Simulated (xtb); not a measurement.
# CH6BN3 (SMILES C=NB(N)N) at GFN1-xTB

Aim: a geometry optimisation of CH6BN3. 

The calculation is run with xtb 6.7.1.

3 further runs of the same task are left out: 3 set aside as unsound or not needed.

### Step 1. The system as given

CH6BN3: 11 atoms, total charge 0, spin state singlet. As SMILES, `C=NB(N)N`. All atoms were displaced at random from a relaxed shape. The run starts from this shape.

Bond lengths: C1–N2 1.268 Å, N2–B3 1.451 Å, B3–N4 1.280 Å, B3–N5 1.531 Å, C1–H6 1.108 Å, C1–H7 1.045 Å, N4–H8 1.012 Å, N4–H9 1.026 Å, N5–H10 0.979 Å, N5–H11 1.009 Å. Some angles: C1–N2–B3 135.0°, N2–B3–N4 123.0°, N2–B3–N5 111.5°, N4–B3–N5 125.2°, N2–C1–H6 113.9°, N2–C1–H7 128.2°, B3–N4–H8 122.7°, B3–N4–H9 120.5°, B3–N5–H10 112.6°, B3–N5–H11 126.0°.

### Step 2. A geometry optimisation at GFN1-xTB

File .CHRG:

```
0
```

File .UHF:

```
0
```

File coord:

```
$coord
     -1.378177262690      3.431742642320     -0.948510233733  c
     -0.015817007663      1.935948825634      0.335634256995  n
      0.262653034062     -0.788185869320      0.483713196120  b
     -1.118906838391     -2.177021187353      1.902897515714  n
      2.583898119246     -1.696936265391     -0.985340995902  n
     -1.112689639441      5.450423677691     -0.462340393651  h
     -2.312325577876      3.075812726747     -2.650983396670  h
     -0.702505686830     -4.005576877324      2.280540384460  h
     -2.585447694668     -1.403405106453      2.906625546809  h
      3.054780074980     -3.436259087758     -0.564234426291  h
      3.711252033414     -0.617921545491     -2.079756983718  h
$end
```

The run is started by

```bash
xtb --opt sloppy --gfn 1 -- coord | tee xtb.out
```

Log:

```text
* xtb version 6.7.1
   ID    Z sym.   atoms
    1    6 c      1
    2    7 n      2, 4, 5
    3    5 b      3
    4    1 h      6-11

           -------------------------------------------------
          |                Calculation Setup                |
           -------------------------------------------------

          program call               : xtb --opt sloppy --gfn 1 -- coord
          coordinate file            : coord
          omp threads                :                     1

           -------------------------------------------------
          |                 G F N 1 - x T B                 |
           -------------------------------------------------

      * Hamiltonian:
        H0-scaling (s, p, d)           1.850000    2.250000    2.000000
        zeta-weighting                 0.000000
      * Dispersion:
        s8                             2.400000
        a1                             0.630000
        a2                             5.000000
        s9                             0.000000
      * Repulsion:
        kExp                           1.500000
        rExp                           1.000000
      * Coulomb:
        alpha                          2.000000
        third order                    atomic
        anisotropic                    false
      * Halogen bond correction:
        rad-scale                      1.300000
        damping                        0.440000

          ...................................................
          :                      SETUP                      :
          :.................................................:
          :  # basis functions                  32          :
          :  # atomic orbitals                  32          :
          :  # shells                           22          :
          :  # electrons                        28          :
          :  # halogen bonds                     0          :
          :  max. iterations                   250          :
          :  Hamiltonian                  GFN1-xTB          :
          :  restarted?                      false          :
          :  GBSA solvation                  false          :
          :  PC potential                    false          :
          :  electronic temp.          300.0000000     K    :
          :  accuracy                    1.0000000          :
          :  -> integral cutoff          0.2500000E+02      :
          :  -> integral neglect         0.1000000E-07      :
          :  -> SCF convergence          0.1000000E-05 Eh   :
          :  -> wf. convergence          0.2000000E-04 e    :
          :  Broyden damping             0.4000000          :
          :  net charge                          0          :
          :  unpaired electrons                  0          :
          ...................................................

 iter      E             dE          RMSdq      gap      omega  full diag
   1    -16.5810003 -0.165810E+02  0.798E+00    3.46       0.0  T
   2    -16.6136449 -0.326446E-01  0.475E+00    3.20       1.0  T
   3    -16.6137871 -0.142196E-03  0.706E-01    3.18       1.0  T
[... 6 lines of this table left out ...]
  10    -16.6150332 -0.171241E-11  0.781E-06    3.21    3860.5  T

   *** convergence criteria satisfied after 10 iterations ***

         #    Occupation            Energy/Eh            Energy/eV
      -------------------------------------------------------------
         1        2.0000           -0.7580904             -20.6287
       ...           ...                  ...                  ...
         8        2.0000           -0.5247258             -14.2785
         9        2.0000           -0.5027673             -13.6810
        10        2.0000           -0.4793436             -13.0436
[... 8 lines of this table left out ...]
        19                         -0.0869502              -2.3660
       ...                                ...                  ...
        32                          0.9858767              26.8271
      -------------------------------------------------------------
                  HL-Gap            0.1179961 Eh            3.2108 eV
             Fermi-level           -0.3117729 Eh           -8.4838 eV

 SCC (total)                   0 d,  0 h,  0 min,  0.005 sec
 SCC setup                      ...        0 min,  0.000 sec (  1.298%)
 Dispersion                     ...        0 min,  0.000 sec (  0.508%)
 classical contributions        ...        0 min,  0.000 sec (  0.240%)
 integral evaluation            ...        0 min,  0.001 sec ( 24.196%)
 iterations                     ...        0 min,  0.001 sec ( 25.134%)
 molecular gradient             ...        0 min,  0.002 sec ( 46.760%)
 printout                       ...        0 min,  0.000 sec (  1.752%)

[... 3 lines left out ...]
         :: total energy             -16.377314868073 Eh    ::
[... 38 lines left out ...]
          :   energy convergence         0.1000000E-03 Eh   :
          :   grad. convergence          0.6000000E-02 Eh/α :
[... 26 lines left out ...]
 * total energy  :   -16.3773149 Eh     change       -0.9592327E-13 Eh
[... 16 lines left out ...]
 * total energy  :   -16.4027412 Eh     change       -0.2542633E-01 Eh
[... 16 lines left out ...]
 * total energy  :   -16.4073372 Eh     change       -0.4596040E-02 Eh
[... 18 lines left out ...]
 * total energy  :   -16.4078192 Eh     change       -0.4819307E-03 Eh
[... 18 lines left out ...]
 * total energy  :   -16.4080680 Eh     change       -0.2487973E-03 Eh
[... 17 lines left out ...]
 * total energy  :   -16.4081469 Eh     change       -0.7894700E-04 Eh
[... 4 lines left out ...]
   *** GEOMETRY OPTIMIZATION CONVERGED AFTER 6 ITERATIONS ***
[... 2 lines left out ...]
 total energy gain   :        -0.0308320 Eh      -19.3474 kcal/mol
[... 15 lines left out ...]
 final structure:
[... 33 lines left out ...]
          |                Final Singlepoint                |
[... 19 lines left out ...]
          :  -> SCF convergence          0.1000000E-05 Eh   :
          :  -> wf. convergence          0.2000000E-04 e    :
[... 5 lines left out ...]
 iter      E             dE          RMSdq      gap      omega  full diag
   1    -16.6242591 -0.166243E+02  0.167E-06    3.54       0.0  T
   2    -16.6242591 -0.142109E-13  0.707E-07    3.54   42644.5  T
   3    -16.6242591 -0.213163E-13  0.200E-07    3.54  100000.0  T

   *** convergence criteria satisfied after 3 iterations ***

         #    Occupation            Energy/Eh            Energy/eV
      -------------------------------------------------------------
         1        2.0000           -0.7395038             -20.1229
       ...           ...                  ...                  ...
         8        2.0000           -0.5338943             -14.5280
         9        2.0000           -0.4961932             -13.5021
        10        2.0000           -0.4945393             -13.4571
[... 8 lines of this table left out ...]
        19                         -0.0971995              -2.6449
       ...                                ...                  ...
        32                          0.6656321              18.1128
      -------------------------------------------------------------
                  HL-Gap            0.1302186 Eh            3.5434 eV
             Fermi-level           -0.3140192 Eh           -8.5449 eV

 SCC (total)                   0 d,  0 h,  0 min,  0.004 sec
 SCC setup                      ...        0 min,  0.000 sec (  0.957%)
 Dispersion                     ...        0 min,  0.000 sec (  0.378%)
 classical contributions        ...        0 min,  0.000 sec (  0.167%)
 integral evaluation            ...        0 min,  0.001 sec ( 30.064%)
 iterations                     ...        0 min,  0.000 sec (  7.676%)
 molecular gradient             ...        0 min,  0.002 sec ( 59.221%)
 printout                       ...        0 min,  0.000 sec (  1.423%)

         :::::::::::::::::::::::::::::::::::::::::::::::::::::
         ::                     SUMMARY                     ::
         :::::::::::::::::::::::::::::::::::::::::::::::::::::
         :: total energy             -16.408146912537 Eh    ::
         :: gradient norm              0.003656938409 Eh/a0 ::
         :: HOMO-LUMO gap              3.543429819685 eV    ::
         ::.................................................::
         :: SCC energy               -16.624259094148 Eh    ::
         :: -> electrostatic           0.050280063052 Eh    ::
         :: repulsion energy           0.219299142091 Eh    ::
         :: dispersion energy         -0.003186960480 Eh    ::
         :: halogen bond corr.         0.000000000000 Eh    ::
         :: add. restraining           0.000000000000 Eh    ::
         :: total charge              -0.000000000000 e     ::
         :::::::::::::::::::::::::::::::::::::::::::::::::::::

           -------------------------------------------------
          |                Property Printout                |
           -------------------------------------------------

    * Orbital Energies and Occupations

         #    Occupation            Energy/Eh            Energy/eV
      -------------------------------------------------------------
         1        2.0000           -0.7395038             -20.1229
         2        2.0000           -0.7333792             -19.9563
         3        2.0000           -0.7269097             -19.7802
[... 21 lines of this table left out ...]
        25                          0.2929521               7.9716
       ...                                ...                  ...
        32                          0.6656321              18.1128
      -------------------------------------------------------------
                  HL-Gap            0.1302186 Eh            3.5434 eV
             Fermi-level           -0.3140192 Eh           -8.5449 eV

  Mulliken/CM5 charges         n(s)   n(p)   n(d)
     1c     0.15109  0.15638   1.005  2.843  0.000
     2n    -0.38041 -0.51248   1.522  3.858  0.000
     3b     0.44727  0.41624   0.813  1.740  0.000
[... 7 lines of this table left out ...]
    11h     0.20594  0.40722   0.794  0.000  0.000

Wiberg/Mayer (AO) data.
largest (>0.10) Wiberg bond orders for each atom

 ---------------------------------------------------------------------------
     #   Z sym  total        # sym  WBO       # sym  WBO       # sym  WBO
 ---------------------------------------------------------------------------
     1   6 c    3.972 --     2 n    1.977     6 h    0.974     7 h    0.964
     2   7 n    3.114 --     1 c    1.977     3 b    1.017
     3   5 b    3.432 --     4 n    1.171     5 n    1.170     2 n    1.017
[... 7 lines of this table left out ...]
    11   1 h    0.961 --     5 n    0.935
 ---------------------------------------------------------------------------

Topologies differ in total number of bonds
Writing topology from bond orders to xtbtopo.mol

 dipole moment from electron density (au)
     X       Y       Z
  -0.1458  -0.6100  -0.2995  total (Debye):    1.767

           -------------------------------------------------
          |                Geometry Summary                 |
           -------------------------------------------------

      molecular mass/u    :       70.8895181
   center of mass at/Å    :        0.0729308       0.0565854       0.0935616
  moments of inertia/u·Å² :        0.6007546E+02   0.1290003E+03   0.1787053E+03
rotational constants/cm⁻¹ :        0.2806076E+00   0.1306790E+00   0.9433200E-01

 * 10 selected distances

     #   Z          #   Z                                           value/Å
     1   6 c        2   7 n                                       1.2530914
     2   7 n        3   5 b                                       1.4538059 (max)
     3   5 b        4   7 n                                       1.4152908
     3   5 b        5   7 n                                       1.4151919
     1   6 c        6   1 h                                       1.0917469
     1   6 c        7   1 h                                       1.0981576
     4   7 n        8   1 h                                       1.0018564
     4   7 n        9   1 h                                       1.0013058
     5   7 n       10   1 h                                       1.0025751
     5   7 n       11   1 h                                       1.0009657 (min)

 * 4 distinct bonds (by element types)

   Z      Z             #   av. dist./Å        max./Å        min./Å
   1 H    6 C           2     1.0949522     1.0981576     1.0917469
   1 H    7 N           4     1.0016757     1.0025751     1.0009657
   5 B    7 N           3     1.4280962     1.4538059     1.4151919
   6 C    7 N           1     1.2530914     1.2530914     1.2530914

optimized geometry written to: xtbopt.coord

           -------------------------------------------------
          | TOTAL ENERGY              -16.408146912537 Eh   |
          | GRADIENT NORM               0.003656938409 Eh/α |
          | HOMO-LUMO GAP               3.543429819685 eV   |
           -------------------------------------------------

------------------------------------------------------------------------
------------------------------------------------------------------------
 total:
 * wall-time:     0 d,  0 h,  0 min,  0.041 sec
 *  cpu-time:     0 d,  0 h,  0 min,  0.041 sec
 * ratio c/w:     0.999 speedup
 SCF:
 * wall-time:     0 d,  0 h,  0 min,  0.005 sec
 *  cpu-time:     0 d,  0 h,  0 min,  0.005 sec
 * ratio c/w:     0.998 speedup
 ANC optimizer:
 * wall-time:     0 d,  0 h,  0 min,  0.032 sec
 *  cpu-time:     0 d,  0 h,  0 min,  0.032 sec
 * ratio c/w:     0.999 speedup
```

Standard error:

```text
normal termination of xtb
```

Wall time 0.062 s (1 thread of Intel Xeon 6975P-C (Granite Rapids), shared host).

Steps, from the record of the run:

```tsv
step	energy from the first frame kept (eV)
0	0.0000
1	-0.6919
2	-0.8169
3	-0.8301
4	-0.8368
5	-0.8390
```

After the run. Bond lengths: C1–N2 1.253 Å, N2–B3 1.454 Å, B3–N4 1.415 Å, B3–N5 1.415 Å, C1–H6 1.092 Å, C1–H7 1.098 Å, N4–H8 1.002 Å, N4–H9 1.001 Å, N5–H10 1.003 Å, N5–H11 1.001 Å. Some angles: C1–N2–B3 133.6°, N2–B3–N4 119.1°, N2–B3–N5 119.4°, N4–B3–N5 121.2°, N2–C1–H6 120.7°, N2–C1–H7 125.0°, B3–N4–H8 122.9°, B3–N4–H9 121.6°, B3–N5–H10 122.2°, B3–N5–H11 122.0°.

### Step 3. Outcome

Level: GFN1-xTB.

| quantity | value |
| --- | --- |
| total energy at the end | -16.40815 Eh |
| dipole moment | 1.77 D |
| HOMO energy | -10.32 eV |
| LUMO energy | -6.77 eV |
| HOMO–LUMO gap | 3.54 eV |
| dispersion energy | -8.37 kJ/mol |

In words: At the final geometry: Bond lengths: C1–N2 1.253 Å, N2–B3 1.454 Å, B3–N4 1.415 Å, B3–N5 1.415 Å, C1–H6 1.092 Å, C1–H7 1.098 Å, N4–H8 1.002 Å, N4–H9 1.001 Å, N5–H10 1.003 Å, N5–H11 1.001 Å. Some angles: C1–N2–B3 133.6°, N2–B3–N4 119.1°, N2–B3–N5 119.4°, N4–B3–N5 121.2°, N2–C1–H6 120.7°, N2–C1–H7 125.0°, B3–N4–H8 122.9°, B3–N4–H9 121.6°, B3–N5–H10 122.2°, B3–N5–H11 122.0°. The optimisation took 6 steps and changed the energy by -0.839 eV.
